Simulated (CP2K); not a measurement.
# CH3BOS (SMILES BSC=O) at PM6

Aim: the vertical singlet–triplet gap of CH3BOS at PM6, from 2 runs. 

Program for the calculation: CP2K 2026.2.

2 further runs of the same task are left out: 2 set aside as unsound or not needed.

**1. The molecule**

CH3BOS: 7 atoms, total charge 0, spin state singlet. SMILES: `BSC=O`. The coordinates come from a GFN2-xTB relaxation. This is one conformer, not always the lowest.

Bond lengths: B1–S2 1.767 Å, S2–C3 1.787 Å, C3–O4 1.188 Å, B1–H5 1.164 Å, B1–H6 1.164 Å, C3–H7 1.097 Å. Angles: B1–S2–C3 104.0°, S2–C3–O4 125.4°, S2–B1–H5 119.0°, S2–B1–H6 116.8°, S2–C3–H7 109.5°, O4–C3–H7 125.1°, H5–B1–H6 124.1°.

**2. Energy and gradient at PM6**

mol.inp reads:

```
&GLOBAL
    PROJECT_NAME mol
    RUN_TYPE ENERGY_FORCE
    PRINT_LEVEL MEDIUM
&END GLOBAL

&FORCE_EVAL
    METHOD Quickstep
    &DFT
        ! Quickstep
        &QS
            METHOD PM6
            EPS_DEFAULT 1.0E-10
            &SE
                &COULOMB
                    CUTOFF [angstrom] 50
                    RC_RANGE [angstrom] 0
                &END COULOMB
                &EXCHANGE
                    CUTOFF [angstrom] 50
                    RC_RANGE [angstrom] 0
                &END EXCHANGE
            &END SE
        &END QS
        ! cluster boundary conditions
        &POISSON
            PERIODIC NONE
            POISSON_SOLVER ANALYTIC
        &END POISSON
        ! self-consistent field
        &SCF
            SCF_GUESS ATOMIC
            EPS_SCF 1.0E-06
            MAX_SCF 80
            ADDED_MOS 4
            &DIAGONALIZATION
                ALGORITHM STANDARD
            &END DIAGONALIZATION
            &MIXING
                METHOD DIRECT_P_MIXING
                ALPHA 0.4
            &END MIXING
        &END SCF
        &PRINT
            &MOMENTS
                PERIODIC F
                REFERENCE COM
                MAX_MOMENT 1
            &END MOMENTS
            &MO ON
                ENERGIES T
                OCCUPATION_NUMBERS T
                NDIGITS 6
                &EACH
                    QS_SCF 0
                &END EACH
                ADD_LAST NUMERIC
            &END MO
            &HIRSHFELD OFF
            &END HIRSHFELD
        &END PRINT
    &END DFT
    ! atoms, cell and kinds
    &SUBSYS
        ! box in angstrom
        &CELL
            ABC 10.4 9.2 12.5
            PERIODIC NONE
        &END CELL
        &COORD
            B      5.342175     4.244155     5.113085
            S      3.985255     4.637335     6.174575
            C      4.750355     4.932955     7.762645
            O      5.913685     4.857755     7.991105
            H      6.420375     4.240255     5.552005
            H      5.088555     4.004065     4.002555
            H      3.979625     5.195935     8.497445
        &END COORD
    &END SUBSYS
    &PRINT
        &FORCES ON
        &END FORCES
    &END PRINT
&END FORCE_EVAL
```

On the command line:

```
$ OMP_NUM_THREADS=1 cp2k.psmp -i mol.inp -o mol.out
```

The program printed:

```text
CP2K| version string:                                       CP2K version 2026.2
[...]
 GLOBAL| Method name                                                        CP2K
[...]
 GLOBAL| Run type                                                   ENERGY_FORCE
[...]
                             - Atoms:                                          7
[...]
                             - Spherical basis functions:                     24
[...]
 Number of electrons:                                                         22
[...]
     1 P_Mix/Diag. 0.40E+00    0.0     0.69541512       -20.4648863081 -2.05E+01
[...]
    22 DIIS/Diag.  0.18E-06    0.0     0.00000062       -25.1331546222 -3.50E-12
  *** SCF run converged in    22 steps ***
  Core-core repulsion energy [eV]:                           1129.05089718120666
  Core Hamiltonian energy [eV]:                             -1079.95178753035111
  Two-electron integral energy [eV]:                        -1466.01405520541289
  Electronic energy [eV]:                                   -1812.95881513305767
  Total energy [eV]:                                         -683.90791795185100
  Atomic reference energy [eV]:                               682.88454307874167
  Heat of formation [kcal/mol]:                               -23.59958708109245
[...]
 SE_DIPOLE| Moment [Debye]          1.21142608      -0.12942290       0.05708097
 SE_DIPOLE| Derivative [a.u.]       0.00000000       0.00000000       0.00000000
 ENERGY| Total FORCE_EVAL ( QS ) energy [hartree]            -25.133154622236070
 FORCES| Atomic forces [hartree/bohr]
 FORCES|   Atom     x               y               z               |f|
 FORCES|      1 -4.11863829E-03  9.65214713E-04  2.16696659E-03   4.75295329E-03
 FORCES|      2 -3.43886812E-03 -1.37752291E-03 -6.96456620E-03   7.88850846E-03
 FORCES|      3 -1.02250509E-02  3.86520916E-03  1.08191397E-02   1.53800290E-02
 FORCES|      4  1.18915549E-02 -1.93101702E-03 -2.41458314E-03   1.22869083E-02
 FORCES|      5  1.24029749E-02 -1.43482124E-04  4.86553070E-03   1.33239545E-02
 FORCES|      6 -4.24210744E-03 -2.24566733E-03 -1.12747486E-02   1.22539158E-02
 FORCES|      7 -2.26986508E-03  8.67265505E-04  2.80226095E-03   3.70905694E-03
 FORCES| Sum    -1.38777878E-16  1.80411242E-16  3.33066907E-16
 FORCES| Total atomic force                                       4.03411800E-16
[...]
```

It took 0.28 s on 1 thread of Arm Neoverse V1, shared host.

**3. The triplet**

molecule.inp reads:

```
&GLOBAL
    PROJECT_NAME molecule
    RUN_TYPE ENERGY_FORCE
    PRINT_LEVEL MEDIUM
&END GLOBAL

&FORCE_EVAL
    METHOD Quickstep
    &DFT
        CHARGE 0
        MULTIPLICITY 3
        UNRESTRICTED_KOHN_SHAM T
        &QS
            METHOD PM6
            EPS_DEFAULT 1.0E-10
            &SE
                &COULOMB
                    CUTOFF [angstrom] 50
                    RC_RANGE [angstrom] 0
                &END COULOMB
                &EXCHANGE
                    CUTOFF [angstrom] 50
                    RC_RANGE [angstrom] 0
                &END EXCHANGE
            &END SE
        &END QS
        &POISSON
            PERIODIC NONE
            POISSON_SOLVER ANALYTIC
        &END POISSON
        &SCF
            SCF_GUESS ATOMIC
            EPS_SCF 1.0E-06
            MAX_SCF 100
            &DIAGONALIZATION
                ALGORITHM STANDARD
            &END DIAGONALIZATION
            &MIXING
                METHOD DIRECT_P_MIXING
                ALPHA 0.4
            &END MIXING
        &END SCF
        &PRINT
            &MOMENTS
                PERIODIC F
                REFERENCE COM
                MAX_MOMENT 1
            &END MOMENTS
            &MO ON
                ENERGIES T
                OCCUPATION_NUMBERS T
                NDIGITS 6
                &EACH
                    QS_SCF 0
                &END EACH
                ADD_LAST NUMERIC
            &END MO
            &HIRSHFELD OFF
            &END HIRSHFELD
        &END PRINT
    &END DFT
    &SUBSYS
        &CELL
            ABC [angstrom] 10.4 9.2 12.5
            PERIODIC NONE
        &END CELL
        &COORD
            B      5.342175     4.244155     5.113085
            S      3.985255     4.637335     6.174575
            C      4.750355     4.932955     7.762645
            O      5.913685     4.857755     7.991105
            H      6.420375     4.240255     5.552005
            H      5.088555     4.004065     4.002555
            H      3.979625     5.195935     8.497445
        &END COORD
    &END SUBSYS
    &PRINT
        &FORCES ON
        &END FORCES
    &END PRINT
&END FORCE_EVAL
```

On the command line:

```
$ OMP_NUM_THREADS=1 cp2k.psmp molecule.inp > molecule.out
```

The program printed:

```text
CP2K| version string:                                       CP2K version 2026.2
[...]
 GLOBAL| Method name                                                        CP2K
[...]
 GLOBAL| Run type                                                   ENERGY_FORCE
[...]
                             - Atoms:                                          7
[...]
                             - Spherical basis functions:                     24
[...]
 Number of electrons:                                                         12
[...]
     1 P_Mix/Diag. 0.40E+00    0.0     0.45473999       -20.4648863081 -2.05E+01
[...]
    40 DIIS/Diag.  0.14E-06    0.0     0.00000077       -25.0599012699 -1.23E-12
  *** SCF run converged in    40 steps ***
  Core-core repulsion energy [eV]:                           1129.05089718120666
  Core Hamiltonian energy [eV]:                             -1069.88979426781179
  Two-electron integral energy [eV]:                        -1482.15139155090446
  Electronic energy [eV]:                                   -1810.96549004326403
  Total energy [eV]:                                         -681.91459286205725
  Atomic reference energy [eV]:                               682.88454307874167
  Heat of formation [kcal/mol]:                                22.36758513859088
[...]
 SE_DIPOLE| Moment [Debye]          0.68336326      -0.12081031      -0.16180198
 SE_DIPOLE| Derivative [a.u.]       0.00000000       0.00000000       0.00000000
 ENERGY| Total FORCE_EVAL ( QS ) energy [hartree]            -25.059901269878761
 FORCES| Atomic forces [hartree/bohr]
 FORCES|   Atom     x               y               z               |f|
 FORCES|      1 -1.30188445E-02  4.01353036E-03  1.07553283E-02   1.73572989E-02
 FORCES|      2  1.81856749E-02 -8.24523782E-04  5.23485216E-03   1.89420772E-02
 FORCES|      3 -9.61360505E-02  6.35396428E-03 -1.85483735E-02   9.81150102E-02
 FORCES|      4  8.18198192E-02 -6.71422606E-03  1.02769902E-02   8.27356040E-02
 FORCES|      5  1.22904827E-02 -6.62325933E-04  2.68819205E-03   1.25984530E-02
 FORCES|      6 -4.33038295E-03 -2.25340998E-03 -1.13016337E-02   1.23108488E-02
 FORCES|      7  1.18930118E-03  8.69911127E-05  8.94644476E-04   1.49076943E-03
 FORCES| Sum     1.42247325E-16 -2.77555756E-17  8.32667268E-17
 FORCES| Total atomic force                                       1.67146706E-16
[...]
```

Run time: 0.32 s. Hardware: 1 thread of Arm Neoverse V1, shared host.

**4. What came out**

Level: PM6.

```
                                          quantity           value
                             singlet: total energy    -25.13315 Eh
                            singlet: dipole moment          1.22 D
                              singlet: HOMO energy       -10.16 eV
                              singlet: LUMO energy        -0.80 eV
                            singlet: HOMO–LUMO gap         9.35 eV
singlet: heat of formation at this unrelaxed shape  -23.6 kcal/mol
                 singlet: largest force on an atom      0.791 eV/Å
                             triplet: total energy    -25.05990 Eh
                            triplet: dipole moment          0.71 D
       triplet: HOMO energy (highest over α and β)        -8.30 eV
triplet: heat of formation at this unrelaxed shape   22.4 kcal/mol
                 triplet: largest force on an atom      5.045 eV/Å
  vertical energy of the triplet above the singlet        1.993 eV
```

What this shows: At this shape the triplet lies 1.99 eV (192 kJ/mol) above the singlet. The largest force (singlet) is 0.79 eV/Å: the shape isn't a stationary point for this species at this level.
